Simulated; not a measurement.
# ZnSe: response at fixed volumes, part 2 of 2

Aim: for ZnSe, find the volume at zero pressure and compute its response at set volumes.

DFT PBEsol, scalar-relativistic, plane waves, PAW. Earlier steps stand in the parts before. This is a trial structure built by rule; it need not be a known or stable form of this composition.

### Step 9. Phonons at Γ at 1.020 V0

File input.yaml:

```yaml
crystal:
  lattice:
    - [0.0, 2.6539, 2.6539]
    - [2.6539, 0.0, 2.6539]
    - [2.6539, 2.6539, 0.0]
  atoms:
    - { symbol: Zn, position: [0.0, 0.0, 0.0] }
    - { symbol: Se, position: [0.5, 0.5, 0.5] }
basis:
  ecutwfc: 420
kpoints:
  mp_grid: { grid: [14, 14, 14] }
hamiltonian:
  xc: pbesol
scf:
  occupations: { method: fermi_dirac, width: 0.15 }
output:
  eigenvalues: true
phonons:
  method: dfpt
  eigenvectors: true
```

Launch:

```sh
$ dft run input.yaml --threads 1 --pin off --max-ram 1228MiB --backend cpu --events-out ev --progress --plain --runs-dir out
```

The log of the run:

```text
Warning: RAYON_NUM_THREADS=1 ignored (pool sized by the plan → 1); use --threads N
Engine: dft, aarch64-unknown-linux-gnu
Pseudopotentials: kind: paw
Pseudopotential: Zn, paw, valence charge 12, recommended cutoff 420 eV (normal), Zn.paw
Pseudopotential: Se, paw, valence charge 16, recommended cutoff 420 eV (normal), Se.paw
Functional definition: PBEsol
  exchange = pbesol_x
  correlation = pbesol_c
Crystal: 2 atoms, lattice volume = 37.384 Å³
Basis set: ecut = 420 eV, 725 PW (Γ), exchange–correlation on 54×54×54 points (8 copies of the dense FFT grid, shifted against one another)
Bands: 18, of which v1, the nominal top of the filled ones, is band 14 counted from 1 (13 counted from 0)
Symmetry: 48 space group operations
k-points: 244 of 2744 (irreducible under 8 space group operations, time reversal used)
Non-local potential: Zn, projectors of the file, l = 0: 2, l = 1: 2, l = 2: 3, l = 3: 1
Non-local potential: Se, projectors of the file, l = 0: 2, l = 1: 2, l = 2: 3, l = 3: 1
PAW form: soft (Blöchl's): semilocal exchange-correlation on the pseudo side does not see the compensation charge
PAW frozen core: Zn, regenerated for the run's functional, and the local potential with it (the file was generated under x = pbe(κ = 0.804, μ = 0.2195149727645171), c = pbe(β = 0.06672455060314922))
PAW frozen core: Se, regenerated for the run's functional, and the local potential with it (the file was generated under x = pbe(κ = 0.804, μ = 0.2195149727645171), c = pbe(β = 0.06672455060314922))
PAW one-centre angular grid: Zn, 590 points (default); XC on 64 Gauss nodes
PAW one-centre angular grid: Se, 590 points (default); XC on 64 Gauss nodes
Initial density: superposition of atomic densities (neutral atoms: chi_scale 0, normalization atom), corrected by the library's trained network
Initial wavefunctions: pseudopotential atomic-orbital guess
Functional: x = pbesol(κ = 0.804, μ = 0.12345679012345678), c = pbesol(β = 0.046)
SCF iter   1: F=—  HF=-8705.957946 eV  |F-HF|=—  |Δ(HF+E_count)|=         —  Δρ=4.24e-3  dr2=5.83e-3  ethr=1.77e-3  ⟨swp⟩=5.1  Hψ=21269  notcnv=0
preconditioner: auto → Kerker (q_TF=auto, 2.600 Å⁻¹)  [metal: Δε(μ)=0.185 eV  Ē_g=12.042 eV  σ=0.150 eV  W_gap=0.28  n_scr=14 (ndim 8)  ℏωp=25.8 eV  f_vac=0.003  D(μ)=0.50/eV (n_scr^D=0)]
SCF iter   2: F=—  HF=-8705.956324 eV  |F-HF|=—  |Δ(HF+E_count)|=   1.62e-3  Δρ=1.86e-3  dr2=1.82e-3  ethr=2.08e-5  ⟨swp⟩=2.5  Hψ=9330  notcnv=0
SCF iter   3: F=—  HF=-8705.956028 eV  |F-HF|=—  |Δ(HF+E_count)|=   2.96e-4  Δρ=1.26e-3  dr2=4.40e-4  ethr=6.50e-6  ⟨swp⟩=2.0  Hψ=5992  notcnv=0
SCF iter   4: F=—  HF=-8705.955917 eV  |F-HF|=—  |Δ(HF+E_count)|=   1.11e-4  Δρ=3.49e-4  dr2=3.51e-5  ethr=1.57e-6  ⟨swp⟩=2.0  Hψ=5986  notcnv=0
SCF iter   5: F=—  HF=-8705.955917 eV  |F-HF|=—  |Δ(HF+E_count)|=   4.98e-7  Δρ=1.64e-4  dr2=6.89e-6  ethr=1.25e-7  ⟨swp⟩=2.0  Hψ=6395  notcnv=0
SCF iter   6: F=—  HF=-8705.955922 eV  |F-HF|=—  |Δ(HF+E_count)|=   4.88e-6  Δρ=2.98e-5  dr2=3.12e-7  ethr=2.46e-8  ⟨swp⟩=2.8  Hψ=6878  notcnv=0
SCF iter   7: F=—  HF=-8705.955922 eV  |F-HF|=—  |Δ(HF+E_count)|=   6.37e-7  Δρ=7.76e-6  dr2=3.16e-8  ethr=1.11e-9  ⟨swp⟩=2.2  Hψ=7584  notcnv=0
SCF iter   8: F=—  HF=-8705.955922 eV  |F-HF|=—  |Δ(HF+E_count)|=   3.94e-9  Δρ=2.14e-6  dr2=1.63e-9  ethr=1.13e-10  ⟨swp⟩=2.0  Hψ=7828  notcnv=0
SCF iter   9: F=—  HF=-8705.955922 eV  |F-HF|=—  |Δ(HF+E_count)|=  8.59e-10  Δρ=6.95e-7  dr2=6.72e-11  ethr=5.84e-12  ⟨swp⟩=2.0  Hψ=7827  notcnv=0
SCF iter  10: F=-8705.955922 eV  HF=-8705.955922 eV  |F-HF|=1.82e-12  |Δ(HF+E_count)|=  3.64e-11  Δρ=1.07e-7  dr2=1.86e-12  ethr=1.00e-12  ⟨swp⟩=5.4  Hψ=19395  notcnv=0
SCF 1 converged in 10 iterations: F = -8705.955922 eV  dr2 = 1.86e-12
DFPT response loops at Γ: preconditioner auto → Kerker (q_TF=auto, 2.600 Å⁻¹) (partly filled bands, converged f_vac=0.000); β = 1.00, the filter's whole step (`scf.mixing.beta` (0.50) is not read by the response loops under this deck's `scf.mixing.preconditioner`; to damp them name `kerker` or `kerker_dos`, under which they read `scf.mixing.beta`, and type it under 1.00, their step now; both keys bind the ground state too); Broyden in place of MSR1
SCF converged after 10 iterations
Free energy (F): -8705.955922 eV
Harris-Foulkes:  -8705.955922 eV  (|F-HF|=1.82e-12)
Internal energy: -8705.917765 eV  (E = F + TS)
E sigma→0 (E₀):  -8705.936843 eV
Entropy (-TS):   -0.038157 eV (-19.078 meV/atom)
Fermi energy:    9.651416 eV
--- Per-component energies (eV) ---
  E_band       = -312.433134
  E_kinetic    = 250.043108
  E_local      = -3799.974973  (includes V_loc(G=0)·N_el)
  E_nonlocal   = 24.303086
  E_hartree    = 1772.491023
  E_xc         = -238.773244
  E_vxc        = -150.353065  (∫ρ·V_xc dr)
  E_paw        = -3660.516117  (= ΣΔE_a)
  E_vpaw       = -181.432276  (= ΣTr[D̂ρ^β])
  E_aug_tail   = -0.001041  (compensation charges beyond the density's cutoff)
  E_ewald      = -3055.295413
  E_core_change = 1.805805  (= ΣΔE_core)
  E_smearing   = -0.038157  (= −TS)
  E_closure    = -0.000000  (closes the sum)
  Σ components = -8705.955922   (vs F -8705.955922, Δ=0.00e0)
--- Band table (eV; the first three rows and the last of 244) ---
  k-point 0: bands = ["-37.6034", "-37.6034", "-37.5997", "-37.5997", "-37.5997", "-4.4869", "2.9404", "2.9404", "2.9593", "2.9593", "2.9593", "9.0739", "9.0739", "9.0739", "10.3938", "18.1241", "18.1241", "18.1241"]
  k-point 1: bands = ["-37.6034", "-37.6034", "-37.5997", "-37.5997", "-37.5997", "-4.4327", "2.9282", "2.9282", "2.9538", "2.9640", "2.9640", "8.3124", "9.0869", "9.0869", "11.0943", "17.6182", "18.0871", "18.0871"]
  k-point 2: bands = ["-37.6034", "-37.6034", "-37.5997", "-37.5996", "-37.5996", "-4.2741", "2.8913", "2.8913", "2.9347", "2.9802", "2.9802", "7.1476", "9.1262", "9.1262", "12.0428", "16.8950", "17.4305", "17.4305"]
  k-point 243: bands = ["-37.6036", "-37.6031", "-37.5995", "-37.5992", "-37.5987", "-2.7141", "2.7809", "2.8828", "2.9295", "3.1236", "3.3499", "5.2623", "5.7168", "5.8200", "12.3338", "15.8338", "16.9129", "18.3843"]
--- Phonons (Γ-DFPT): 2 representative perturbations + reference, on 244 of 2744 k-points (Σ response iterations 7) ---
  k mesh reduced under 8 symmetry operations, with k and −k counted as one. Each operation leaves every solved perturbation unchanged. A smaller set is not used because it would not reduce the number of displacements times k-points to solve
  ASR residual: 5.223e-5 → 0.000e0 eV/Å²; symmetrization residual: 6.834e-7 eV/Å²
  ASR residual per site (eV/Å²): 2.67e-5 5.22e-5
  Γ frequencies (cm⁻¹): 0.00 0.00 0.00 71.21 71.21 71.21
  non-analytic LO–TO correction: not included (Born effective charges unavailable; polar crystals: no LO–TO splitting at Γ)
```

Run time: 92 s. Hardware: 1 thread of Arm Neoverse N1, shared host; peak memory 0.77 GiB.

The optical modes at Γ, the three translations left out (i: imaginary):

| cm⁻¹ | THz | modes |
| --- | --- | --- |
| 71 | 2.13 | 3 |

Displacements in the lowest optical mode (71 cm⁻¹), eigenvector over the root of the mass, scaled so that the longest move is 1. It is one member of a degenerate level, so its direction within the level is arbitrary.

| atom | x | y | z |
| --- | --- | --- | --- |
| Zn1 | 0.00 | 0.00 | 1.00 |
| Se2 | 0.00 | 0.00 | -0.83 |

### Step 10. Volume by volume

Pressures: 3.0, -1.6 GPa. Modes by rank, without the LO field; the k mesh follows the cell.

|  | 0.966 V0 | 1.020 V0 |
| --- | --- | --- |
| volume (Å³/atom) | 17.70 | 18.69 |
| gap on the mesh (eV) | 0.00 | 0.00 |
| mode 1 (cm⁻¹) | 106 | 71 |

### Step 11. Outcome

This closing draws on all 2 parts.

| quantity | value |
| --- | --- |
| reference volume V0, last point of the coarse search | 18.33 Å³/atom at 0.1 GPa |
| pressure, gap at 0.966 V0 | 3.0 GPa, none (metal) |
| optical modes at Γ at 0.966 V0 | 106 cm⁻¹ |
| pressure, gap at 1.020 V0 | -1.6 GPa, none (metal) |
| optical modes at Γ at 1.020 V0 | 71 cm⁻¹ |
| step 6, run with xc pbe, ecutwfc left out (against step 5) | converged; the pressure goes from 3.0 to 7.7 GPa |

**Reading.** All optical modes at Γ at 0.966 V0 are real, so no distortion that keeps the cell lowers the energy to second order; that says nothing of other wave vectors. All optical modes at Γ at 1.020 V0 are real. From the smallest to the largest volume the highest mode goes from 106 to 71 cm⁻¹ and the lowest from 106 to 71 cm⁻¹. The final runs have no spin polarisation, so no magnetic state was tried and one may lie lower. For a metal these values are sensitive to the k mesh.
